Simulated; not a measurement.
# RbCdGaC6N6: a trial structure relaxed, part 2 of 3

Aim: relax a trial structure of RbCdGaC6N6 and see where it ends.

DFT PBE, scalar-relativistic, plane waves, PAW. Earlier steps stand in the parts before.

### Step 3. Coarse relaxation

input.yaml, as its differences from that of step 2:

```diff
@@ -34 +34,6 @@
   eigenvalues: true
+relax:
+  adjacent_minimum: "off"
+  f_tol: 0.04
+  max_steps: 70
+  cell: { stress_tol: 0.4 }
```

The run is started by

```
dft run input.yaml --threads 1 --pin off --max-ram 2560MiB --backend cpu --events-out ev --progress --plain --runs-dir out
```

Output:

```text
Warning: RAYON_NUM_THREADS=1 ignored (pool sized by the plan → 1); use --threads N
Engine: dft, aarch64-unknown-linux-gnu
Pseudopotentials: kind: paw
Pseudopotential: Rb, paw, valence charge 9, recommended cutoff 420 eV (normal), Rb.paw
Pseudopotential: Cd, paw, valence charge 20, recommended cutoff 420 eV (normal), Cd.paw
Pseudopotential: Ga, paw, valence charge 13, recommended cutoff 420 eV (normal), Ga.paw
Pseudopotential: C, paw, valence charge 4, recommended cutoff 420 eV (normal), C.paw
Pseudopotential: N, paw, valence charge 5, recommended cutoff 420 eV (normal), N.paw
Functional definition: PBE
  parameter kappa = 0.804
  parameter beta = 0.06672455060314922
  exchange = pbe_x(kappa = kappa, mu = beta*pi^2/3)
  correlation = pbe_c(beta = beta)
Crystal: 15 atoms, lattice volume = 275.336 Å³
Basis set: ecut = 420 eV, 5329 PW (Γ), exchange–correlation on 100×100×100 points (8 copies of the dense FFT grid, shifted against one another)
Bands: 63, of which v1, the nominal top of the filled ones, is band 48 counted from 1 (47 counted from 0)
Symmetry: 24 space group operations
Space group: F-43m (ITA 216), of the structure as read, at distance tolerance 6.5e-5 Å
k-points: 8 of 64 (time reversal used)
Non-local potential: Rb, projectors of the file, l = 0: 3, l = 1: 2, l = 2: 2
Non-local potential: Cd, projectors of the file, l = 0: 3, l = 1: 2, l = 2: 2, l = 3: 1
Non-local potential: Ga, projectors of the file, l = 0: 2, l = 1: 2, l = 2: 3, l = 3: 1
Non-local potential: C, projectors of the file, l = 0: 2, l = 1: 2, l = 2: 1
Non-local potential: N, projectors of the file, l = 0: 2, l = 1: 2, l = 2: 1
PAW form: soft (Blöchl's): semilocal exchange-correlation on the pseudo side does not see the compensation charge
PAW one-centre angular grid: Rb, 110 points (default); XC on 64 Gauss nodes
PAW one-centre angular grid: Cd, 590 points (default); XC on 64 Gauss nodes
PAW one-centre angular grid: Ga, 590 points (default); XC on 64 Gauss nodes
PAW one-centre angular grid: C, 110 points (default); XC on 64 Gauss nodes
PAW one-centre angular grid: N, 110 points (default); XC on 64 Gauss nodes
Initial density: superposition of atomic densities (neutral atoms: chi_scale 0, normalization atom), corrected by the library's trained network
Initial wavefunctions: pseudopotential atomic-orbital guess
Functional: x = pbe(κ = 0.804, μ = 0.2195149727645171), c = pbe(β = 0.06672455060314922)
SCF iter   1: F=—  HF=-19106.361857 eV  |F-HF|=—  |Δ(HF+E_count)|=         —  Δρ=1.02e-2  dr2=5.30e-1  ethr=1.77e-3  ⟨swp⟩=7.5  Hψ=2243  notcnv=0  defer=2
preconditioner: auto → Resta (q_TF=auto, 2.289 Å⁻¹)  ε∞=3.5  [insulator: Δε(μ)=3.349 eV  Ē_g=13.070 eV  σ=0.100 eV  W_gap=1.00  n_scr=58 (ndim 8)  ℏωp=20.8 eV  f_vac=0.249  D(μ)=0.00/eV (n_scr^D=0)  ε∞_Penn≈3.5]
SCF iter   2: F=—  HF=-19106.295253 eV  |F-HF|=—  |Δ(HF+E_count)|=   6.66e-2  Δρ=7.13e-3  dr2=1.32e-1  ethr=5.52e-4  ⟨swp⟩=2.0  Hψ=805  notcnv=0  defer=54
SCF iter   3: F=—  HF=-19106.273432 eV  |F-HF|=—  |Δ(HF+E_count)|=   2.18e-2  Δρ=2.46e-3  dr2=2.17e-2  ethr=1.37e-4  ⟨swp⟩=2.0  Hψ=781  notcnv=0  defer=54
SCF iter   4: F=—  HF=-19106.269366 eV  |F-HF|=—  |Δ(HF+E_count)|=   4.07e-3  Δρ=6.53e-4  dr2=2.07e-3  ethr=2.26e-5  ⟨swp⟩=2.0  Hψ=701  notcnv=0  defer=54
SCF iter   5: F=—  HF=-19106.268860 eV  |F-HF|=—  |Δ(HF+E_count)|=   5.05e-4  Δρ=2.35e-4  dr2=3.58e-4  ethr=2.16e-6  ⟨swp⟩=2.0  Hψ=743  notcnv=0  defer=54
SCF iter   6: F=—  HF=-19106.268712 eV  |F-HF|=—  |Δ(HF+E_count)|=   1.48e-4  Δρ=7.66e-5  dr2=3.50e-5  ethr=3.72e-7  ⟨swp⟩=2.0  Hψ=645  notcnv=0  defer=54
SCF iter   7: F=—  HF=-19106.268567 eV  |F-HF|=—  |Δ(HF+E_count)|=   1.46e-4  Δρ=1.93e-5  dr2=1.50e-6  ethr=3.64e-8  ⟨swp⟩=2.0  Hψ=737  notcnv=0  defer=57
SCF iter   8: F=—  HF=-19106.268561 eV  |F-HF|=—  |Δ(HF+E_count)|=   5.43e-6  Δρ=6.20e-6  dr2=2.12e-7  ethr=1.56e-9  ⟨swp⟩=2.0  Hψ=733  notcnv=0  defer=57
SCF iter   9: F=-19106.268560 eV  HF=-19106.268560 eV  |F-HF|=1.09e-7  |Δ(HF+E_count)|=   1.12e-6  Δρ=3.03e-6  dr2=3.46e-8  ethr=1.04e-10  ⟨swp⟩=11.9  Hψ=2367  notcnv=0
SCF 1 converged in 9 iterations: F = -19106.268560 eV  dr2 = 3.46e-8
relax step   1: F+E_penalty+E_count = -19106.26855994 eV  Δ(F+E_penalty+E_count) = +0.000e0 eV  max|allowed force component| = 4.277e0 eV/Å  Δτ_max = 0.0000 Å  P = +16.372 GPa  Ω = 275.336 Å³  (9 SCF iters, dr2 threshold 1.00e-7 eV, accepted)
Crystal: 15 atoms, lattice volume = 317.644 Å³
Basis set: ecut = 420 eV, 6183 PW (Γ), exchange–correlation on 100×100×100 points (8 copies of the dense FFT grid, shifted against one another)
Initial density: handed on by an earlier stage of this run
Initial wavefunctions: those handed on with the density
iter 1 solved again at ethr=6.37e-4 eV; its pass at ethr=3.10e-3 eV (dr2=6.12e-1 eV) is discarded
SCF iter   1: F=—  HF=-19109.812308 eV  |F-HF|=—  |Δ(HF+E_count)|=         —  Δρ=1.32e-2  dr2=6.08e-1  ethr=6.37e-4  ⟨swp⟩=1.0  Hψ=2685  notcnv=0
preconditioner: auto → Resta (q_TF=auto, 2.235 Å⁻¹)  ε∞=3.3  [insulator: Δε(μ)=4.109 eV  Ē_g=12.787 eV  σ=0.100 eV  W_gap=1.00  n_scr=58 (ndim 8)  ℏωp=19.3 eV  f_vac=0.334  D(μ)=0.00/eV (n_scr^D=0)  ε∞_Penn≈3.3  vacuum switching on, ρ_ref=1.2e-2 e/Å³]
SCF iter   2: F=—  HF=-19109.653906 eV  |F-HF|=—  |Δ(HF+E_count)|=   1.58e-1  Δρ=6.65e-3  dr2=1.41e-1  ethr=6.33e-4  ⟨swp⟩=3.2  Hψ=971  notcnv=0
SCF iter   3: F=—  HF=-19109.621109 eV  |F-HF|=—  |Δ(HF+E_count)|=   3.28e-2  Δρ=3.80e-3  dr2=6.47e-2  ethr=1.47e-4  ⟨swp⟩=2.0  Hψ=962  notcnv=0  defer=20
SCF iter   4: F=—  HF=-19109.608114 eV  |F-HF|=—  |Δ(HF+E_count)|=   1.30e-2  Δρ=9.45e-4  dr2=5.22e-3  ethr=6.74e-5  ⟨swp⟩=2.0  Hψ=805  notcnv=0  defer=21
SCF iter   5: F=—  HF=-19109.607696 eV  |F-HF|=—  |Δ(HF+E_count)|=   4.18e-4  Δρ=4.28e-4  dr2=5.47e-4  ethr=5.43e-6  ⟨swp⟩=2.0  Hψ=729  notcnv=0  defer=21
SCF iter   6: F=—  HF=-19109.607533 eV  |F-HF|=—  |Δ(HF+E_count)|=   1.64e-4  Δρ=1.71e-4  dr2=7.41e-5  ethr=5.70e-7  ⟨swp⟩=2.0  Hψ=784  notcnv=0  defer=21
SCF iter   7: F=—  HF=-19109.607559 eV  |F-HF|=—  |Δ(HF+E_count)|=   2.66e-5  Δρ=4.26e-5  dr2=4.44e-6  ethr=7.72e-8  ⟨swp⟩=2.9  Hψ=954  notcnv=0  defer=20
SCF iter   8: F=-19109.607559 eV  HF=-19109.607559 eV  |F-HF|=2.08e-7  |Δ(HF+E_count)|=   1.84e-8  Δρ=1.17e-5  dr2=4.18e-7  ethr=1.56e-9  ⟨swp⟩=11.8  Hψ=2544  notcnv=0
SCF 2 converged in 8 iterations: F = -19109.607559 eV  dr2 = 4.18e-7
relax step   2: F+E_penalty+E_count = -19109.60755938 eV  Δ(F+E_penalty+E_count) = -3.339e0 eV  max|allowed force component| = 9.740e-1 eV/Å  Δτ_max = 0.0487 Å  P = +5.763 GPa  Ω = 317.644 Å³  energy of the carried Pulay correction = -8.057e-2 eV  (8 SCF iters, dr2 threshold 1.50e-6 eV, accepted)
Crystal: 15 atoms, lattice volume = 340.043 Å³
Basis set: ecut = 420 eV, 6615 PW (Γ), exchange–correlation on 100×100×100 points (8 copies of the dense FFT grid, shifted against one another)
iter 1 solved again at ethr=3.13e-4 eV; its pass at ethr=3.10e-3 eV (dr2=3.01e-1 eV) is discarded
SCF iter   1: F=—  HF=-19110.256666 eV  |F-HF|=—  |Δ(HF+E_count)|=         —  Δρ=9.40e-3  dr2=3.28e-1  ethr=3.13e-4  ⟨swp⟩=1.1  Hψ=2301  notcnv=0
preconditioner: auto → Resta (q_TF=auto, 2.210 Å⁻¹)  ε∞=3.1  [insulator: Δε(μ)=4.400 eV  Ē_g=12.771 eV  σ=0.100 eV  W_gap=1.00  n_scr=58 (ndim 8)  ℏωp=18.7 eV  f_vac=0.338  D(μ)=0.00/eV (n_scr^D=0)  ε∞_Penn≈3.1  vacuum switching on, ρ_ref=1.2e-2 e/Å³]
SCF iter   2: F=—  HF=-19110.186889 eV  |F-HF|=—  |Δ(HF+E_count)|=   6.98e-2  Δρ=4.89e-3  dr2=9.67e-2  ethr=3.13e-4  ⟨swp⟩=2.4  Hψ=962  notcnv=0
SCF iter   3: F=—  HF=-19110.169855 eV  |F-HF|=—  |Δ(HF+E_count)|=   1.70e-2  Δρ=2.68e-3  dr2=2.66e-2  ethr=1.01e-4  ⟨swp⟩=2.1  Hψ=801  notcnv=0  defer=1
SCF iter   4: F=—  HF=-19110.163673 eV  |F-HF|=—  |Δ(HF+E_count)|=   6.18e-3  Δρ=5.26e-4  dr2=1.18e-3  ethr=2.77e-5  ⟨swp⟩=2.0  Hψ=802  notcnv=0  defer=1
SCF iter   5: F=—  HF=-19110.163490 eV  |F-HF|=—  |Δ(HF+E_count)|=   1.83e-4  Δρ=1.36e-4  dr2=5.51e-5  ethr=1.23e-6  ⟨swp⟩=2.0  Hψ=798  notcnv=0  defer=1
SCF iter   6: F=—  HF=-19110.163507 eV  |F-HF|=—  |Δ(HF+E_count)|=   1.69e-5  Δρ=9.41e-5  dr2=1.92e-5  ethr=5.74e-8  ⟨swp⟩=3.0  Hψ=845  notcnv=0  defer=1
SCF iter   7: F=-19110.163491 eV  HF=-19110.163491 eV  |F-HF|=6.21e-8  |Δ(HF+E_count)|=   1.62e-5  Δρ=1.86e-5  dr2=1.16e-6  ethr=1.56e-9  ⟨swp⟩=10.1  Hψ=3030  notcnv=0
SCF 3 converged in 7 iterations: F = -19110.163491 eV  dr2 = 1.16e-6
relax step   3: F+E_penalty+E_count = -19110.16349103 eV  Δ(F+E_penalty+E_count) = -5.559e-1 eV  max|allowed force component| = 2.605e-1 eV/Å  Δτ_max = 0.0311 Å  P = +1.289 GPa  Ω = 340.043 Å³  energy of the carried Pulay correction = -1.188e-1 eV  (7 SCF iters, dr2 threshold 1.50e-6 eV, accepted)
[... 12 lines left out ...]
relax step   4: F+E_penalty+E_count = -19110.15786095 eV  Δ(F+E_penalty+E_count) = +5.630e-3 eV  max|allowed force component| = 1.210e0 eV/Å  Δτ_max = 0.0207 Å  P = +1.218 GPa  Ω = 346.765 Å³  energy of the carried Pulay correction = -1.297e-1 eV  (7 SCF iters, dr2 threshold 1.50e-6 eV, accepted)
[... 10 lines left out ...]
relax step   5: F+E_penalty+E_count = -19110.19167625 eV  Δ(F+E_penalty+E_count) = -3.382e-2 eV  max|allowed force component| = 2.686e-2 eV/Å  Δτ_max = 0.0089 Å  P = +0.006 GPa  Ω = 348.248 Å³  energy of the carried Pulay correction = -1.321e-1 eV  (6 SCF iters, dr2 threshold 1.50e-6 eV, accepted)
[... 12 lines left out ...]
relax step   6: F+E_penalty+E_count = -19110.59655430 eV  Δ(F+E_penalty+E_count) = -4.049e-1 eV  max|allowed force component| = 5.132e-2 eV/Å  Δτ_max = 0.0000 Å  P = +1.363 GPa  Ω = 348.248 Å³  stress off target by 1.36e0 GPa  SCF on the basis re-selected at this cell (its energy is not comparable with the rows above)  (7 SCF iters)
[... 13 lines left out ...]
relax step   7: F+E_penalty+E_count = -19110.62849548 eV  Δ(F+E_penalty+E_count) = -3.194e-2 eV  max|allowed force component| = 6.603e-2 eV/Å  Δτ_max = 0.0056 Å  P = +0.362 GPa  Ω = 356.632 Å³  energy of the carried Pulay correction = -1.493e-2 eV  (7 SCF iters, dr2 threshold 1.50e-6 eV, accepted)
[... 12 lines left out ...]
relax step   8: F+E_penalty+E_count = -19110.62550622 eV  Δ(F+E_penalty+E_count) = +2.989e-3 eV  max|allowed force component| = 6.204e-2 eV/Å  Δτ_max = 0.0071 Å  P = +0.036 GPa  Ω = 360.745 Å³  energy of the carried Pulay correction = -2.325e-2 eV  (7 SCF iters, dr2 threshold 2.72e-7 eV, accepted)
[... 9 lines left out ...]
relax step   9: F+E_penalty+E_count = -19110.62597721 eV  Δ(F+E_penalty+E_count) = -4.710e-4 eV  max|allowed force component| = 6.573e-3 eV/Å  Δτ_max = 0.0014 Å  P = -0.008 GPa  Ω = 360.587 Å³  energy of the carried Pulay correction = -2.292e-2 eV  (5 SCF iters, dr2 threshold 2.41e-7 eV, accepted)
iter 1 solved again at ethr=9.07e-8 eV; its pass at ethr=3.10e-3 eV (dr2=8.71e-5 eV) is discarded
SCF iter   1: F=—  HF=-19110.644005 eV  |F-HF|=—  |Δ(HF+E_count)|=         —  Δρ=2.26e-4  dr2=1.49e-5  ethr=9.07e-8  ⟨swp⟩=4.4  Hψ=3802  notcnv=0
preconditioner: auto → Resta (q_TF=auto, 2.188 Å⁻¹)  ε∞=3.0  [insulator: Δε(μ)=4.623 eV  Ē_g=12.755 eV  σ=0.100 eV  W_gap=1.00  n_scr=58 (ndim 8)  ℏωp=18.1 eV  f_vac=0.345  D(μ)=0.00/eV (n_scr^D=0)  ε∞_Penn≈3.0  vacuum switching on, ρ_ref=1.2e-2 e/Å³]
SCF iter   2: F=—  HF=-19110.648017 eV  |F-HF|=—  |Δ(HF+E_count)|=   4.01e-3  Δρ=1.14e-4  dr2=4.36e-6  ethr=1.56e-8  ⟨swp⟩=2.0  Hψ=865  notcnv=0
SCF iter   3: F=—  HF=-19110.649444 eV  |F-HF|=—  |Δ(HF+E_count)|=   1.43e-3  Δρ=3.35e-5  dr2=3.31e-6  ethr=4.54e-9  ⟨swp⟩=2.2  Hψ=850  notcnv=0
SCF iter   4: F=—  HF=-19110.649504 eV  |F-HF|=—  |Δ(HF+E_count)|=   5.97e-5  Δρ=8.45e-6  dr2=1.18e-7  ethr=3.44e-9  ⟨swp⟩=2.5  Hψ=776  notcnv=0
SCF iter   5: F=—  HF=-19110.649507 eV  |F-HF|=—  |Δ(HF+E_count)|=   3.17e-6  Δρ=1.98e-6  dr2=1.05e-8  ethr=1.23e-10  ⟨swp⟩=2.0  Hψ=821  notcnv=0
SCF iter   6: F=-19110.649507 eV  HF=-19110.649507 eV  |F-HF|=9.86e-10  |Δ(HF+E_count)|=   1.26e-8  Δρ=5.36e-7  dr2=1.53e-9  ethr=1.00e-11  ⟨swp⟩=7.5  Hψ=2066  notcnv=0
SCF 10 converged in 6 iterations: F = -19110.649507 eV  dr2 = 1.53e-9
relax step  10: F+E_penalty+E_count = -19110.64950720 eV  Δ(F+E_penalty+E_count) = -2.353e-2 eV  max|allowed force component| = 8.029e-3 eV/Å  Δτ_max = 0.0000 Å  P = -0.002 GPa  Ω = 360.587 Å³  stress off target by 1.58e-3 GPa  SCF on the basis re-selected at this cell (its energy is not comparable with the rows above)  (6 SCF iters)
basis re-selected at this cell: Δ(F+E_penalty+E_count) = -2.353e-2 eV, ΔP = +0.007 GPa vs the last step (what re-selecting the basis moved, of the pressure what is left beyond the Pulay correction that the steps carried, after the strain that the cell walked since its last selection, with what the two solves' SCF thresholds leave and, on support functions, any second-order correction that the steps lacked; it is no measure of the basis error at this ecutwfc). This SCF's stress stands 1.58e-3 GPa from its target on what of the cell is left free (relax.cell.stress_tol is 4.00e-1 GPa) and its largest allowed force component is 8.03e-3 eV/Å (relax.f_tol is 4.00e-2 eV/Å): within both
SCF converged after 6 iterations
Free energy (F): -19110.649507 eV
Harris-Foulkes:  -19110.649507 eV  (|F-HF|=9.86e-10)
Internal energy: -19110.649507 eV  (E = F + TS)
E sigma→0 (E₀):  -19110.649507 eV
Fermi energy:    1.517556 eV
--- Per-component energies (eV) ---
  E_band       = -1242.851262
  E_kinetic    = 2090.939626
  E_local      = -13198.858316  (includes V_loc(G=0)·N_el)
  E_nonlocal   = 1096.289464
  E_hartree    = 5565.029094
  E_xc         = -1002.213670
  E_vxc        = -1199.693776  (∫ρ·V_xc dr)
  E_paw        = -10060.303965  (= ΣΔE_a)
  E_vpaw       = -1161.584720  (= ΣTr[D̂ρ^β])
  E_aug_tail   = 0.000557  (compensation charges beyond the density's cutoff)
  E_ewald      = -3601.532297
  E_smearing   = -0.000000  (= −TS)
  E_closure    = -0.000000  (closes the sum)
  Σ components = -19110.649507   (vs F -19110.649507, Δ=0.00e0)
--- Forces (eV/Å), atoms counted from 1 ---
  atom   1  Rb     0.00000000    -0.00000000    -0.00000000
  atom   2  Cd     0.00000000    -0.00000000     0.00000000
  atom   3  Ga    -0.00000000     0.00000000    -0.00000000
  atom   4  C      0.00611761    -0.00000000    -0.00000000
  atom   5  C     -0.00000000     0.00000000     0.00611761
  atom   6  C      0.00000000    -0.00611761    -0.00000000
  atom   7  C     -0.00611761     0.00000000     0.00000000
  atom   8  C      0.00000000     0.00000000    -0.00611761
  atom   9  C     -0.00000000     0.00611761     0.00000000
  atom  10  N     -0.00802911     0.00000000     0.00000000
  atom  11  N      0.00000000    -0.00000000    -0.00802911
  atom  12  N     -0.00000000     0.00802911    -0.00000000
  atom  13  N      0.00802911    -0.00000000    -0.00000000
  atom  14  N     -0.00000000     0.00000000     0.00802911
  atom  15  N      0.00000000    -0.00802911    -0.00000000
  max |Σ_I F_I| component: 3.47e-18 eV/Å
--- Stress (GPa, compression-positive) ---
       -0.001578      -0.000000      -0.000000
       -0.000000      -0.001578       0.000000
       -0.000000       0.000000      -0.001578
  P = ⅓ Tr σ = -0.0016 GPa (-0.016 kbar)
--- Band table (eV; the first three rows and the last of 8) ---
  k-point 0: bands = ["-100.1307", "-61.2282", "-61.2282", "-61.2282", "-26.3629", "-16.6534", "-16.5373", "-16.5373", "-16.5373", "-16.5089", "-16.5089", "-13.3485", "-13.3485", "-13.1867", "-13.1867", "-13.1867", "-10.4035", "-10.4035", "-10.4035", "-8.4582", "-7.1595", "-7.1595", "-6.2079", "-6.2079", "-6.2079", "-5.7945", "-5.7945", "-5.7945", "-5.7915", "-3.4404", "-3.4404", "-3.4404", "-3.3350", "-3.3350", "-3.0606", "-3.0606", "-3.0606", "-2.5797", "-2.5797", "-2.5797", "-2.5299", "-2.5299", "-2.5299", "-2.2156", "-2.2156", "-2.2156", "-0.8108", "-0.8108", "3.8321", "4.1266", "4.1266", "4.1266", "5.1145", "5.1145", "5.1145", "5.6580", "6.0006", "6.0006", "6.0006", "6.7326", "6.8817", "6.8817", "7.2358"]
  k-point 1: bands = ["-100.1307", "-61.2282", "-61.2282", "-61.2282", "-26.3629", "-16.6371", "-16.5546", "-16.5332", "-16.5332", "-16.5131", "-16.5131", "-13.3485", "-13.3485", "-13.1867", "-13.1867", "-13.1867", "-10.4028", "-10.4028", "-10.4012", "-8.4066", "-7.1962", "-7.1962", "-6.3868", "-6.2071", "-6.2071", "-6.2060", "-5.5756", "-5.5756", "-5.0691", "-4.2388", "-4.2388", "-3.7293", "-3.0291", "-3.0291", "-2.9969", "-2.7132", "-2.7132", "-2.6187", "-2.6187", "-2.5398", "-2.5203", "-2.4494", "-2.4494", "-2.2620", "-2.1453", "-2.1453", "-0.9784", "-0.9784", "4.0803", "4.1898", "4.2373", "4.2373", "5.0486", "5.2295", "5.2295", "5.8598", "5.9066", "5.9066", "6.1246", "6.4661", "6.8372", "6.8372", "6.9708"]
  k-point 2: bands = ["-100.1307", "-61.2282", "-61.2282", "-61.2282", "-26.3629", "-16.6018", "-16.5909", "-16.5247", "-16.5247", "-16.5217", "-16.5217", "-13.3485", "-13.3485", "-13.1867", "-13.1867", "-13.1867", "-10.4022", "-10.4022", "-10.3990", "-8.3486", "-7.2289", "-7.2289", "-6.6353", "-6.2064", "-6.2061", "-6.2061", "-5.0885", "-5.0885", "-4.9290", "-4.9290", "-4.4407", "-4.2345", "-2.9728", "-2.9666", "-2.9666", "-2.7370", "-2.7370", "-2.5310", "-2.5310", "-2.5087", "-2.4780", "-2.4225", "-2.4225", "-2.3297", "-1.7684", "-1.7684", "-1.2922", "-1.2922", "4.1340", "4.3712", "4.3712", "4.6321", "5.0229", "5.3191", "5.3191", "5.6864", "5.9221", "5.9221", "6.1915", "6.2969", "6.4155", "6.4155", "6.9211"]
  k-point 7: bands = ["-100.1307", "-61.2282", "-61.2282", "-61.2282", "-26.3629", "-16.5920", "-16.5829", "-16.5383", "-16.5380", "-16.5184", "-16.5166", "-13.3491", "-13.3485", "-13.1867", "-13.1867", "-13.1867", "-10.4009", "-10.4002", "-10.3998", "-8.3988", "-7.2096", "-6.9894", "-6.4639", "-6.2074", "-6.2073", "-6.2041", "-5.7327", "-5.7304", "-4.9008", "-4.7356", "-3.8121", "-3.7631", "-2.9527", "-2.9433", "-2.8448", "-2.7966", "-2.7356", "-2.6850", "-2.6024", "-2.5689", "-2.4794", "-2.4446", "-2.3465", "-2.2032", "-2.1680", "-2.1659", "-1.1798", "-1.0863", "4.2791", "4.3716", "4.6686", "5.1371", "5.2374", "5.3424", "5.3747", "5.3829", "5.6054", "5.6933", "5.8439", "6.2132", "6.3751", "6.4110", "6.7720"]
--- Relaxed structure (8 steps of the walk, 8 accepted, 2 SCFs on fresh bases) ---
  F+E_penalty+E_count = -19110.64950720 eV   max|allowed force component| = 8.029e-3 eV/Å   (the final SCF, on the basis selected at the relaxed cell)
  cell:  # Å, volume = 360.5870 Å³
    - [-6.220838499554542e-33, 5.649283431491829, 5.649283431491829]
    - [5.649283431491829, -5.0219803906995754e-33, 5.649283431491829]
    - [5.649283431491829, 5.649283431491829, 7.667087829214689e-33]
  atoms:
    - { symbol: Rb, position: [0.7500000000000001, 0.7500000000000001, 0.7500000000000001] }
    - { symbol: Cd, position: [0.5, 0.5, 0.5] }
    - { symbol: Ga, position: [-1.9737581914135262e-19, -1.3018405092302168e-19, 8.538953877746486e-20] }
    - { symbol: C, position: [0.8108008218998671, 0.1891991781001331, 0.1891991781001331] }
    - { symbol: C, position: [0.18919917810013306, 0.18919917810013306, 0.8108008218998671] }
    - { symbol: C, position: [0.810800821899867, 0.1891991781001332, 0.8108008218998671] }
    - { symbol: C, position: [0.1891991781001332, 0.810800821899867, 0.8108008218998671] }
    - { symbol: C, position: [0.810800821899867, 0.810800821899867, 0.1891991781001332] }
    - { symbol: C, position: [0.1891991781001331, 0.8108008218998671, 0.1891991781001331] }
    - { symbol: N, position: [0.7075955469516297, 0.29240445304837026, 0.29240445304837026] }
    - { symbol: N, position: [0.29240445304837026, 0.29240445304837026, 0.7075955469516297] }
    - { symbol: N, position: [0.7075955469516299, 0.29240445304837015, 0.7075955469516297] }
    - { symbol: N, position: [0.29240445304837015, 0.7075955469516299, 0.7075955469516297] }
    - { symbol: N, position: [0.7075955469516299, 0.7075955469516299, 0.29240445304837015] }
    - { symbol: N, position: [0.29240445304837026, 0.7075955469516297, 0.29240445304837026] }
```

It took 2.9 min on 1 thread of Arm Neoverse V1, shared host; peak memory 0.61 GiB.

The steps of the relaxation:

| step | energy from step 1 (eV/cell) | largest force component (eV/Å) | pressure (GPa) | volume (Å³) |
| --- | --- | --- | --- | --- |
| 1 | 0.0000 | 4.2768 | 16.37 | 275.34 |
| 2 | -3.3390 | 0.9740 | 5.76 | 317.64 |
| 3 | -3.8949 | 0.2605 | 1.29 | 340.04 |
| 4 | -3.8893 | 1.2098 | 1.22 | 346.77 |
| 5 | -3.9231 | 0.0269 | 0.01 | 348.25 |
| 6 | -4.3280 | 0.0513 | 1.36 | 348.25 |
| 7 | -4.3599 | 0.0660 | 0.36 | 356.63 |
| 8 | -4.3569 | 0.0620 | 0.04 | 360.74 |
| 9 | -4.3574 | 0.0066 | -0.01 | 360.59 |
| 10 | -4.3809 | 0.0080 | 0.00 | 360.59 |

Step 1 is the start. Steps 6, 10 each repeat the geometry before them on a plane-wave basis chosen anew, so the energy can jump there without any move. The walk judges its steps with a correction for the finite basis (Pulay term) that this column leaves out, so accepted steps can climb here and lower ones be refused.

|  | before | after | change |
| --- | --- | --- | --- |
| a (Å) | 7.302 | 7.989 | +9.4 % |
| b (Å) | 7.302 | 7.989 | +9.4 % |
| c (Å) | 7.302 | 7.989 | +9.4 % |
| volume (Å³/atom) | 18.36 | 24.04 | +31.0 % |
| shortest distance (Å) | 1.170 | 1.166 | -0.3 % |
| space group (0.01 Å) | F-43m | F-43m | same |

The run keeps the 24 symmetry operations of the start, so it could not have lowered the symmetry.

(Part 2 of 3 ends here.)
